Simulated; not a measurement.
# C₆H₁₁N₂+: geometry at several levels, part 2 of 3

Aim: geometry at several levels, for C₆H₁₁N₂+, with the cost of each level. Charge +1.

Gaussian bases. The steps go on from the part before.

### Step 5. Relaxation, LDA/def2-SVP

Contents of input.yaml:

```yaml
crystal:
  periodic: [false, false, false]
  atoms:
    - { symbol: C, position_ang: [-2.85487836, 0.83569663, -0.0261162] }
    - { symbol: C, position_ang: [-1.95069896, 0.06543419, 0.92996048] }
    - { symbol: "N", position_ang: [-0.61001428, -0.19176905, 0.36181522] }
    - { symbol: C, position_ang: [-0.26320083, -1.25992342, -0.44578847] }
    - { symbol: C, position_ang: [1.04991418, -1.0802245, -0.81578475] }
    - { symbol: "N", position_ang: [1.47859287, 0.09821299, -0.2290685] }
    - { symbol: C, position_ang: [2.82114483, 0.67135899, -0.34874478] }
    - { symbol: C, position_ang: [0.45763587, 0.6202797, 0.47827627] }
    - { symbol: H, position_ang: [-3.01388786, 0.28280318, -0.97298755] }
    - { symbol: H, position_ang: [-2.43880945, 1.83452161, -0.26529615] }
    - { symbol: H, position_ang: [-3.84397852, 0.98501941, 0.44926077] }
    - { symbol: H, position_ang: [-1.79870723, 0.61067473, 1.88224149] }
    - { symbol: H, position_ang: [-2.37652255, -0.92376529, 1.18891966] }
    - { symbol: H, position_ang: [-0.96846109, -2.0614639, -0.68942123] }
    - { symbol: H, position_ang: [1.70723463, -1.69633855, -1.43829295] }
    - { symbol: H, position_ang: [3.04267701, 0.88287868, -1.41210561] }
    - { symbol: H, position_ang: [3.56825259, -0.03972996, 0.05220462] }
    - { symbol: H, position_ang: [2.8688308, 1.61238837, 0.22709938] }
    - { symbol: H, position_ang: [0.49174635, 1.5503662, 1.0567683] }
total_charge: 1
basis:
  gaussian: { orbitals: def2-SVP }
hamiltonian:
  xc: lda
relax:
  f_tol: 0.004
  max_steps: 150
```

Launch:

```
> dft run input.yaml --threads 4 --pin off --max-ram 10240MiB --backend cpu --events-out ev --progress --plain --runs-dir out
```

Log:

```text
Warning: RAYON_NUM_THREADS=4 ignored (pool sized by the plan → 4); use --threads N
The last accepted step is kept in <dir> (removed where the run ends without a failure and the disk answers)
Engine: dft, x86_64-unknown-linux-gnu
Functional definition: SPW92
  exchange = slater_x
  correlation = pw_c
1930 factors; their error is unknown
mean field evaluation 1: about -9264.5368 eV, gradient 8.9e1 eV
mean field evaluation 2: about -9243.4450 eV, gradient 1.3e2 eV
mean field evaluation 4: about -9284.9954 eV, gradient 1.2e1 eV
mean field evaluation 8: about -9285.2871 eV, gradient 4.5e-1 eV
mean field evaluation 16: about -9285.1774 eV, gradient 4.7e-3 eV
mean field -9285.17734993 eV, -341.2239738906 hartree, gradient 3.9e-5 eV, S^2 0.000000; 0 other end points of the search recorded, 0 dependent functions left out
the calculation of the forces begins
reference -9285.17739379 eV, -341.2239755023 hartree; 30, 30 occupied and 137, 137 virtual orbitals, 1930 factors
relax step   1: F+E_penalty+E_count = -9285.17734993 eV  Δ(F+E_penalty+E_count) = +0.000e0 eV  max|allowed force component| = 6.912e-1 eV/Å  Δτ_max = 0.0000 Å  (32 SCF iters, accepted)
these checks for a lower state are left out or cut short: starts, cluster_reference, orbital_swaps, neighbouring_geometries, increment
1930 factors; their error is unknown
mean field -9285.21170112 eV, -341.2252362735 hartree, gradient 9.2e-6 eV, S^2 0.000000; 0 other end points of the search recorded, 0 dependent functions left out
the calculation of the forces begins
reference -9285.21174488 eV, -341.2252378818 hartree; 30, 30 occupied and 137, 137 virtual orbitals, 1930 factors
relax step   2: F+E_penalty+E_count = -9285.21170112 eV  Δ(F+E_penalty+E_count) = -3.435e-2 eV  max|allowed force component| = 3.386e-1 eV/Å  Δτ_max = 0.0285 Å  (33 SCF iters, accepted)
these checks for a lower state are left out or cut short: starts, cluster_reference, orbital_swaps, neighbouring_geometries, increment
1930 factors; their error is unknown
mean field evaluation 32: about -9285.2174 eV, gradient 4.1e-1 eV
mean field -9285.21774312 eV, -341.2254583131 hartree, gradient 8.8e-6 eV, S^2 0.000000; 0 other end points of the search recorded, 0 dependent functions left out
the calculation of the forces begins
reference -9285.21778687 eV, -341.2254599207 hartree; 30, 30 occupied and 137, 137 virtual orbitals, 1930 factors
relax step   3: F+E_penalty+E_count = -9285.21774312 eV  Δ(F+E_penalty+E_count) = -6.042e-3 eV  max|allowed force component| = 4.402e-2 eV/Å  Δτ_max = 0.0157 Å  (33 SCF iters, accepted)
these checks for a lower state are left out or cut short: starts, cluster_reference, orbital_swaps, neighbouring_geometries, increment
1930 factors; their error is unknown
mean field -9285.21813870 eV, -341.2254728505 hartree, gradient 1.0e-5 eV, S^2 0.000000; 0 other end points of the search recorded, 0 dependent functions left out
the calculation of the forces begins
reference -9285.21818246 eV, -341.2254744585 hartree; 30, 30 occupied and 137, 137 virtual orbitals, 1930 factors
relax step   4: F+E_penalty+E_count = -9285.21813870 eV  Δ(F+E_penalty+E_count) = -3.956e-4 eV  max|allowed force component| = 3.380e-2 eV/Å  Δτ_max = 0.0131 Å  (31 SCF iters, accepted)
these checks for a lower state are left out or cut short: starts, cluster_reference, orbital_swaps, neighbouring_geometries, increment
1930 factors; their error is unknown
mean field -9285.21858160 eV, -341.2254891265 hartree, gradient 2.2e-5 eV, S^2 0.000000; 0 other end points of the search recorded, 0 dependent functions left out
the calculation of the forces begins
reference -9285.21862535 eV, -341.2254907342 hartree; 30, 30 occupied and 137, 137 virtual orbitals, 1930 factors
relax step   5: F+E_penalty+E_count = -9285.21858160 eV  Δ(F+E_penalty+E_count) = -4.429e-4 eV  max|allowed force component| = 5.258e-2 eV/Å  Δτ_max = 0.0322 Å  (31 SCF iters, accepted)
these checks for a lower state are left out or cut short: starts, cluster_reference, orbital_swaps, neighbouring_geometries, increment
1930 factors; their error is unknown
mean field -9285.21971982 eV, -341.2255309554 hartree, gradient 2.3e-5 eV, S^2 0.000000; 0 other end points of the search recorded, 0 dependent functions left out
the calculation of the forces begins
reference -9285.21976357 eV, -341.2255325632 hartree; 30, 30 occupied and 137, 137 virtual orbitals, 1930 factors
relax step   6: F+E_penalty+E_count = -9285.21971982 eV  Δ(F+E_penalty+E_count) = -1.138e-3 eV  max|allowed force component| = 4.115e-2 eV/Å  Δτ_max = 0.0557 Å  (30 SCF iters, accepted)
these checks for a lower state are left out or cut short: starts, cluster_reference, orbital_swaps, neighbouring_geometries, increment
1930 factors; their error is unknown
mean field evaluation 64: about -9285.2198 eV, gradient 9.5e-6 eV
mean field -9285.21979984 eV, -341.2255338961 hartree, gradient 9.5e-6 eV, S^2 0.000000; 0 other end points of the search recorded, 0 dependent functions left out
the calculation of the forces begins
reference -9285.21984352 eV, -341.2255355014 hartree; 30, 30 occupied and 137, 137 virtual orbitals, 1930 factors
relax step   7: F+E_penalty+E_count = -9285.21979984 eV  Δ(F+E_penalty+E_count) = -8.002e-5 eV  max|allowed force component| = 8.957e-2 eV/Å  Δτ_max = 0.0974 Å  (31 SCF iters, accepted)
these checks for a lower state are left out or cut short: starts, cluster_reference, orbital_swaps, neighbouring_geometries, increment
1930 factors; their error is unknown
mean field -9285.22088195 eV, -341.2255736628 hartree, gradient 2.2e-5 eV, S^2 0.000000; 0 other end points of the search recorded, 0 dependent functions left out
the calculation of the forces begins
reference -9285.22092566 eV, -341.2255752692 hartree; 30, 30 occupied and 137, 137 virtual orbitals, 1930 factors
relax step   8: F+E_penalty+E_count = -9285.22088195 eV  Δ(F+E_penalty+E_count) = -1.082e-3 eV  max|allowed force component| = 3.902e-2 eV/Å  Δτ_max = 0.0306 Å  (31 SCF iters, accepted)
these checks for a lower state are left out or cut short: starts, cluster_reference, orbital_swaps, neighbouring_geometries, increment
1930 factors; their error is unknown
mean field -9285.22135936 eV, -341.2255912073 hartree, gradient 2.2e-5 eV, S^2 0.000000; 0 other end points of the search recorded, 0 dependent functions left out
the calculation of the forces begins
reference -9285.22140305 eV, -341.2255928129 hartree; 30, 30 occupied and 137, 137 virtual orbitals, 1930 factors
relax step   9: F+E_penalty+E_count = -9285.22135936 eV  Δ(F+E_penalty+E_count) = -4.774e-4 eV  max|allowed force component| = 1.857e-2 eV/Å  Δτ_max = 0.0180 Å  (32 SCF iters, accepted)
these checks for a lower state are left out or cut short: starts, cluster_reference, orbital_swaps, neighbouring_geometries, increment
1930 factors; their error is unknown
mean field -9285.22186633 eV, -341.2256098382 hartree, gradient 2.6e-5 eV, S^2 0.000000; 0 other end points of the search recorded, 0 dependent functions left out
the calculation of the forces begins
reference -9285.22190998 eV, -341.2256114423 hartree; 30, 30 occupied and 137, 137 virtual orbitals, 1930 factors
relax step  10: F+E_penalty+E_count = -9285.22186633 eV  Δ(F+E_penalty+E_count) = -5.070e-4 eV  max|allowed force component| = 2.665e-2 eV/Å  Δτ_max = 0.0479 Å  (31 SCF iters, accepted)
these checks for a lower state are left out or cut short: starts, cluster_reference, orbital_swaps, neighbouring_geometries, increment
1930 factors; their error is unknown
mean field -9285.22033423 eV, -341.2255535344 hartree, gradient 9.3e-6 eV, S^2 0.000000; 0 other end points of the search recorded, 0 dependent functions left out
the calculation of the forces begins
reference -9285.22037779 eV, -341.2255551355 hartree; 30, 30 occupied and 137, 137 virtual orbitals, 1930 factors
relax step  11: F+E_penalty+E_count = -9285.22033423 eV  Δ(F+E_penalty+E_count) = +1.532e-3 eV  max|allowed force component| = 9.009e-2 eV/Å  Δτ_max = 0.1244 Å  (31 SCF iters, rejected (line search))
these checks for a lower state are left out or cut short: starts, cluster_reference, orbital_swaps, neighbouring_geometries, increment
1930 factors; their error is unknown
mean field evaluation 96: about -9285.2222 eV, gradient 2.2e-4 eV
mean field -9285.22221708 eV, -341.2256227278 hartree, gradient 2.7e-5 eV, S^2 0.000000; 0 other end points of the search recorded, 0 dependent functions left out
the calculation of the forces begins
reference -9285.22226068 eV, -341.2256243304 hartree; 30, 30 occupied and 137, 137 virtual orbitals, 1930 factors
relax step  12: F+E_penalty+E_count = -9285.22221708 eV  Δ(F+E_penalty+E_count) = -3.507e-4 eV  max|allowed force component| = 2.169e-2 eV/Å  Δτ_max = 0.0621 Å  (31 SCF iters, accepted)
these checks for a lower state are left out or cut short: starts, cluster_reference, orbital_swaps, neighbouring_geometries, increment
1930 factors; their error is unknown
mean field -9285.22216353 eV, -341.2256207601 hartree, gradient 8.9e-6 eV, S^2 0.000000; 0 other end points of the search recorded, 0 dependent functions left out
the calculation of the forces begins
reference -9285.22220712 eV, -341.2256223621 hartree; 30, 30 occupied and 137, 137 virtual orbitals, 1930 factors
relax step  13: F+E_penalty+E_count = -9285.22216353 eV  Δ(F+E_penalty+E_count) = +5.355e-5 eV  max|allowed force component| = 4.795e-2 eV/Å  Δτ_max = 0.0278 Å  (31 SCF iters, rejected (line search))
these checks for a lower state are left out or cut short: starts, cluster_reference, orbital_swaps, neighbouring_geometries, increment
1930 factors; their error is unknown
mean field -9285.22238270 eV, -341.2256288143 hartree, gradient 9.1e-6 eV, S^2 0.000000; 0 other end points of the search recorded, 0 dependent functions left out
the calculation of the forces begins
reference -9285.22242629 eV, -341.2256304165 hartree; 30, 30 occupied and 137, 137 virtual orbitals, 1930 factors
relax step  14: F+E_penalty+E_count = -9285.22238270 eV  Δ(F+E_penalty+E_count) = -1.656e-4 eV  max|allowed force component| = 1.310e-2 eV/Å  Δτ_max = 0.0136 Å  (33 SCF iters, accepted)
these checks for a lower state are left out or cut short: starts, cluster_reference, orbital_swaps, neighbouring_geometries, increment
1930 factors; their error is unknown
mean field -9285.22251303 eV, -341.2256336042 hartree, gradient 2.7e-5 eV, S^2 0.000000; 0 other end points of the search recorded, 0 dependent functions left out
the calculation of the forces begins
reference -9285.22255662 eV, -341.2256352060 hartree; 30, 30 occupied and 137, 137 virtual orbitals, 1930 factors
relax step  15: F+E_penalty+E_count = -9285.22251303 eV  Δ(F+E_penalty+E_count) = -1.303e-4 eV  max|allowed force component| = 1.545e-2 eV/Å  Δτ_max = 0.0351 Å  (31 SCF iters, accepted)
these checks for a lower state are left out or cut short: starts, cluster_reference, orbital_swaps, neighbouring_geometries, increment
1930 factors; their error is unknown
mean field -9285.22256184 eV, -341.2256353977 hartree, gradient 1.1e-5 eV, S^2 0.000000; 0 other end points of the search recorded, 0 dependent functions left out
the calculation of the forces begins
reference -9285.22260543 eV, -341.2256369995 hartree; 30, 30 occupied and 137, 137 virtual orbitals, 1930 factors
relax step  16: F+E_penalty+E_count = -9285.22256184 eV  Δ(F+E_penalty+E_count) = -4.880e-5 eV  max|allowed force component| = 9.786e-3 eV/Å  Δτ_max = 0.0220 Å  (31 SCF iters, accepted)
these checks for a lower state are left out or cut short: starts, cluster_reference, orbital_swaps, neighbouring_geometries, increment
1930 factors; their error is unknown
mean field evaluation 128: about -9285.3271 eV, gradient 5.9e-1 eV
mean field -9285.22258924 eV, -341.2256364046 hartree, gradient 8.9e-6 eV, S^2 0.000000; 0 other end points of the search recorded, 0 dependent functions left out
the calculation of the forces begins
reference -9285.22263283 eV, -341.2256380066 hartree; 30, 30 occupied and 137, 137 virtual orbitals, 1930 factors
relax step  17: F+E_penalty+E_count = -9285.22258924 eV  Δ(F+E_penalty+E_count) = -2.740e-5 eV  max|allowed force component| = 9.305e-3 eV/Å  Δτ_max = 0.0107 Å  (34 SCF iters, accepted)
these checks for a lower state are left out or cut short: starts, cluster_reference, orbital_swaps, neighbouring_geometries, increment
1930 factors; their error is unknown
mean field -9285.22261649 eV, -341.2256374059 hartree, gradient 9.0e-6 eV, S^2 0.000000; 0 other end points of the search recorded, 0 dependent functions left out
the calculation of the forces begins
reference -9285.22266008 eV, -341.2256390081 hartree; 30, 30 occupied and 137, 137 virtual orbitals, 1930 factors
relax step  18: F+E_penalty+E_count = -9285.22261649 eV  Δ(F+E_penalty+E_count) = -2.725e-5 eV  max|allowed force component| = 1.054e-2 eV/Å  Δτ_max = 0.0132 Å  (34 SCF iters, accepted)
these checks for a lower state are left out or cut short: starts, cluster_reference, orbital_swaps, neighbouring_geometries, increment
1930 factors; their error is unknown
mean field -9285.22263508 eV, -341.2256380894 hartree, gradient 8.9e-6 eV, S^2 0.000000; 0 other end points of the search recorded, 0 dependent functions left out
the calculation of the forces begins
reference -9285.22267869 eV, -341.2256396917 hartree; 30, 30 occupied and 137, 137 virtual orbitals, 1930 factors
relax step  19: F+E_penalty+E_count = -9285.22263508 eV  Δ(F+E_penalty+E_count) = -1.860e-5 eV  max|allowed force component| = 8.832e-3 eV/Å  Δτ_max = 0.0076 Å  (33 SCF iters, accepted)
these checks for a lower state are left out or cut short: starts, cluster_reference, orbital_swaps, neighbouring_geometries, increment
1930 factors; their error is unknown
mean field -9285.22265051 eV, -341.2256386563 hartree, gradient 9.0e-6 eV, S^2 0.000000; 0 other end points of the search recorded, 0 dependent functions left out
the calculation of the forces begins
reference -9285.22269412 eV, -341.2256402588 hartree; 30, 30 occupied and 137, 137 virtual orbitals, 1930 factors
relax step  20: F+E_penalty+E_count = -9285.22265051 eV  Δ(F+E_penalty+E_count) = -1.543e-5 eV  max|allowed force component| = 8.212e-3 eV/Å  Δτ_max = 0.0086 Å  (33 SCF iters, accepted)
these checks for a lower state are left out or cut short: starts, cluster_reference, orbital_swaps, neighbouring_geometries, increment
1930 factors; their error is unknown
mean field evaluation 160: about -9285.2227 eV, gradient 2.3e-3 eV
mean field -9285.22266304 eV, -341.2256391169 hartree, gradient 9.1e-6 eV, S^2 0.000000; 0 other end points of the search recorded, 0 dependent functions left out
the calculation of the forces begins
reference -9285.22270666 eV, -341.2256407197 hartree; 30, 30 occupied and 137, 137 virtual orbitals, 1930 factors
relax step  21: F+E_penalty+E_count = -9285.22266304 eV  Δ(F+E_penalty+E_count) = -1.253e-5 eV  max|allowed force component| = 9.179e-3 eV/Å  Δτ_max = 0.0105 Å  (34 SCF iters, accepted)
these checks for a lower state are left out or cut short: starts, cluster_reference, orbital_swaps, neighbouring_geometries, increment
1930 factors; their error is unknown
mean field -9285.22267024 eV, -341.2256393815 hartree, gradient 9.1e-6 eV, S^2 0.000000; 0 other end points of the search recorded, 0 dependent functions left out
the calculation of the forces begins
reference -9285.22271386 eV, -341.2256409845 hartree; 30, 30 occupied and 137, 137 virtual orbitals, 1930 factors
relax step  22: F+E_penalty+E_count = -9285.22267024 eV  Δ(F+E_penalty+E_count) = -7.200e-6 eV  max|allowed force component| = 7.112e-3 eV/Å  Δτ_max = 0.0101 Å  (33 SCF iters, accepted)
these checks for a lower state are left out or cut short: starts, cluster_reference, orbital_swaps, neighbouring_geometries, increment
1930 factors; their error is unknown
mean field -9285.22267644 eV, -341.2256396091 hartree, gradient 2.6e-5 eV, S^2 0.000000; 0 other end points of the search recorded, 0 dependent functions left out
the calculation of the forces begins
reference -9285.22272006 eV, -341.2256412121 hartree; 30, 30 occupied and 137, 137 virtual orbitals, 1930 factors
relax step  23: F+E_penalty+E_count = -9285.22267644 eV  Δ(F+E_penalty+E_count) = -6.193e-6 eV  max|allowed force component| = 4.060e-3 eV/Å  Δτ_max = 0.0020 Å  (23 SCF iters, accepted)
these checks for a lower state are left out or cut short: starts, cluster_reference, orbital_swaps, neighbouring_geometries, increment
1930 factors; their error is unknown
mean field -9285.22267876 eV, -341.2256396943 hartree, gradient 2.7e-5 eV, S^2 0.000000; 0 other end points of the search recorded, 0 dependent functions left out
the calculation of the forces begins
reference -9285.22272237 eV, -341.2256412972 hartree; 30, 30 occupied and 137, 137 virtual orbitals, 1930 factors
relax step  24: F+E_penalty+E_count = -9285.22267876 eV  Δ(F+E_penalty+E_count) = -2.317e-6 eV  max|allowed force component| = 2.434e-3 eV/Å  Δτ_max = 0.0019 Å  (22 SCF iters, accepted)
1930 factors; their error is unknown
mean field evaluation 192: about -9285.3228 eV, gradient 4.3e-1 eV
mean field -9285.22267876 eV, -341.2256396943 hartree, gradient 2.6e-5 eV, S^2 0.000000; 1 other end points of the search recorded, 0 dependent functions left out
the calculation of the forces begins
reference -9285.22272237 eV, -341.2256412972 hartree; 30, 30 occupied and 137, 137 virtual orbitals, 1930 factors
Total energy: -9285.22272237 eV, -341.2256412972 hartree
Atom 0 at    -2.905004     0.663219    -0.053034 Å, force     0.000865    -0.001423     0.002434 eV/Å
Atom 1 at    -1.895417     0.167469     0.949917 Å, force     0.000252     0.000393    -0.002169 eV/Å
Atom 2 at    -0.596625    -0.096143     0.347328 Å, force    -0.000385    -0.000015    -0.000437 eV/Å
Atom 3 at    -0.321132    -1.097574    -0.545414 Å, force    -0.000965     0.000420    -0.000906 eV/Å
Atom 4 at     0.995773    -0.971262    -0.896629 Å, force     0.002085     0.000458     0.001391 eV/Å
Atom 5 at     1.491524     0.107927    -0.212509 Å, force    -0.000994     0.000701    -0.001034 eV/Å
Atom 6 at     2.847163     0.597511    -0.281615 Å, force    -0.000040    -0.000399    -0.001373 eV/Å
Atom 7 at     0.510880     0.626030     0.534200 Å, force     0.000499    -0.000298     0.000273 eV/Å
Atom 8 at    -3.089399    -0.079587    -0.858052 Å, force     0.000403    -0.000075     0.000007 eV/Å
Atom 9 at    -2.583769     1.616916    -0.521899 Å, force     0.000396     0.000331    -0.000156 eV/Å
Atom 10 at    -3.874672     0.844656     0.454638 Å, force    -0.000630     0.000565    -0.000715 eV/Å
Atom 11 at    -1.730101     0.904795     1.764211 Å, force     0.000000    -0.000257     0.000683 eV/Å
Atom 12 at    -2.230682    -0.774548     1.437100 Å, force    -0.000290     0.000306     0.000344 eV/Å
Atom 13 at    -1.078076    -1.828960    -0.861537 Å, force     0.000576     0.000129     0.000082 eV/Å
Atom 14 at     1.616671    -1.570593    -1.576980 Å, force    -0.000504    -0.000227     0.000508 eV/Å
Atom 15 at     3.096661     0.887232    -1.323241 Å, force    -0.000254    -0.000462     0.001859 eV/Å
Atom 16 at     3.555420    -0.185859     0.059026 Å, force    -0.000822     0.001366    -0.000411 eV/Å
Atom 17 at     2.955718     1.485163     0.371298 Å, force     0.000293    -0.001231    -0.000684 eV/Å
Atom 18 at     0.601937     1.500029     1.196132 Å, force    -0.000487    -0.000282     0.000303 eV/Å
Dipole moment:     0.332291     0.065974     0.068448 e Å
```

Wall time 54 s (4 threads of Intel Xeon at 2.70GHz, shared host); peak memory 0.26 GiB.

The steps of the relaxation:

| step | E - E(step 1) (eV) | largest force component (eV/Å) |
| --- | --- | --- |
| 1 | 0.0000 | 0.6912 |
| 2 | -0.0344 | 0.3386 |
| 3 | -0.0404 | 0.0440 |
| 4 | -0.0408 | 0.0338 |
| 5 | -0.0412 | 0.0526 |
| 6 | -0.0424 | 0.0412 |
| 7 | -0.0425 | 0.0896 |
| 8 | -0.0435 | 0.0390 |
| 9 | -0.0440 | 0.0186 |
| 10 | -0.0445 | 0.0266 |
| 11 | -0.0430 | 0.0901 |
| 12 | -0.0449 | 0.0217 |
| 13 | -0.0448 | 0.0479 |
| 14 | -0.0450 | 0.0131 |
| 15 | -0.0452 | 0.0155 |
| 16 | -0.0452 | 0.0098 |
| 17 | -0.0452 | 0.0093 |
| 18 | -0.0453 | 0.0105 |
| 19 | -0.0453 | 0.0088 |
| 20 | -0.0453 | 0.0082 |
| 21 | -0.0453 | 0.0092 |
| 22 | -0.0453 | 0.0071 |
| 23 | -0.0453 | 0.0041 |
| 24 | -0.0453 | 0.0024 |

Step 1 is the start. Steps 11, 13 were tried and not accepted.

Before: Bond lengths (14 of 19 bonds, heavy atoms first): C1–C2 1.525 Å, C2–N3 1.479 Å, N3–C4 1.383 Å, C4–C5 1.376 Å, C5–N6 1.384 Å, N6–C7 1.465 Å, N3–C8 1.346 Å, N6–C8 1.347 Å, C1–H9 1.108 Å, C1–H10 1.108 Å, C1–H11 1.108 Å, C2–H12 1.108 Å, C2–H13 1.108 Å, C4–H14 1.095 Å. Angles (14 of 33 angles, heavy atoms first): C1–C2–N3 112.6°, C2–N3–C4 125.9°, C2–N3–C8 125.5°, C4–N3–C8 108.5°, N3–C4–C5 107.2°, C4–C5–N6 107.0°, C5–N6–C7 125.6°, C5–N6–C8 108.5°, C7–N6–C8 125.9°, N3–C8–N6 108.8°, C1–C2–H12 111.8°, C1–C2–H13 111.7°, N3–C2–H12 106.9°, N3–C2–H13 106.4°.

After: Bond lengths (14 of 19 bonds, heavy atoms first): C1–C2 1.507 Å, C2–N3 1.456 Å, N3–C4 1.370 Å, C4–C5 1.369 Å, C5–N6 1.371 Å, N6–C7 1.443 Å, N3–C8 1.335 Å, N6–C8 1.337 Å, C1–H9 1.111 Å, C1–H10 1.110 Å, C1–H11 1.109 Å, C2–H12 1.111 Å, C2–H13 1.112 Å, C4–H14 1.099 Å. Angles (14 of 33 angles, heavy atoms first): C1–C2–N3 112.4°, C2–N3–C4 125.6°, C2–N3–C8 125.7°, C4–N3–C8 108.7°, N3–C4–C5 107.1°, C4–C5–N6 107.0°, C5–N6–C7 125.7°, C5–N6–C8 108.6°, C7–N6–C8 125.8°, N3–C8–N6 108.7°, C1–C2–H12 111.7°, C1–C2–H13 111.6°, N3–C2–H12 106.9°, N3–C2–H13 107.3°.

[end of part 2 of 3]
